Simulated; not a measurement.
# Pt: the cost of one run

Method: DFT PBE, scalar-relativistic, plane waves, PAW.

3 further runs of the same task are left out: 3 set aside as unsound or not needed.

## Step 1: The system as given

It takes space group Fm-3m (No. 225, cubic). The conventional cell has a = 3.970 Å, b = 3.970 Å, c = 3.970 Å, α = 90.00°, β = 90.00°, γ = 90.00°. Pt (site symmetry m-3m) has 12 Pt at 2.81 Å as nearest neighbours.

Coordinates:

```
CELL_PARAMETERS angstrom
0.00000 1.98506 1.98506
1.98506 0.00000 1.98506
1.98506 1.98506 0.00000
ATOMIC_POSITIONS crystal
Pt 0.00000 0.00000 0.00000
```

This cell was relaxed beforehand with the same method: volume 15.64 Å³/atom, gap on the mesh none (metal).

## Step 2: The slab

Planes are indexed in the bulk's conventional cell (Fm-3m (No. 225)), a = 3.970 Å, b = 3.970 Å, c = 3.970 Å, α = 90.00°, β = 90.00°, γ = 90.00°.

A (111) slab, 6.7 Å thick as cut, with 17 Å of vacuum; its outer planes are Pt (top) and Pt (bottom).

The slab as cut. Its planes from the bottom up:

```tsv
plane	atoms per cell	height over the lowest (Å)
1	Pt	0.00
2	Pt	2.25
3	Pt	4.50
4	Pt	6.74
```

## Step 3: Relaxing the clean slab

File input.yaml:

```yaml
crystal:
  lattice:
    - [2.7531922017, 0.0, 0.0]
    - [-1.3765961009, 2.3843343882, 0.0]
    - [0.0, 0.0, 23.743916058]
  atoms:
    - { symbol: Pt, position: [0.6666666667, 0.3333333333, 0.3579864408] }
    - { symbol: Pt, position: [0.3333333333, 0.6666666667, 0.4526621469] }
    - { symbol: Pt, position: [0.0, 0.0, 0.5473378531] }
    - { symbol: Pt, position: [0.6666666667, 0.3333333333, 0.6420135592] }
basis:
  ecutwfc: 420
kpoints:
  mp_grid: { grid: [12, 12, 1] }
hamiltonian:
  xc: lda
scf:
  occupations: { method: gaussian, width: 0.1 }
output:
  forces: true
  eigenvalues: true
  write_density: true
  write_potential: true
  elf: true
  volumetric_format: npy
relax:
  adjacent_minimum: "off"
  f_tol: 0.03
  max_steps: 70
  constraints: [{ sites: [0, 1] }]
efield:
  axis: 3
  dipole_correction: true
```

The run is started by

```sh
$ dft run input.yaml --threads 1 --pin off --max-ram 2560MiB --backend cpu --events-out ev --progress --plain --runs-dir out
```

**Question.** How long does this run take on 1 thread of Arm Neoverse V1, shared host, and how much memory does it need?

About 43 s, with a peak of 0.38 GiB.
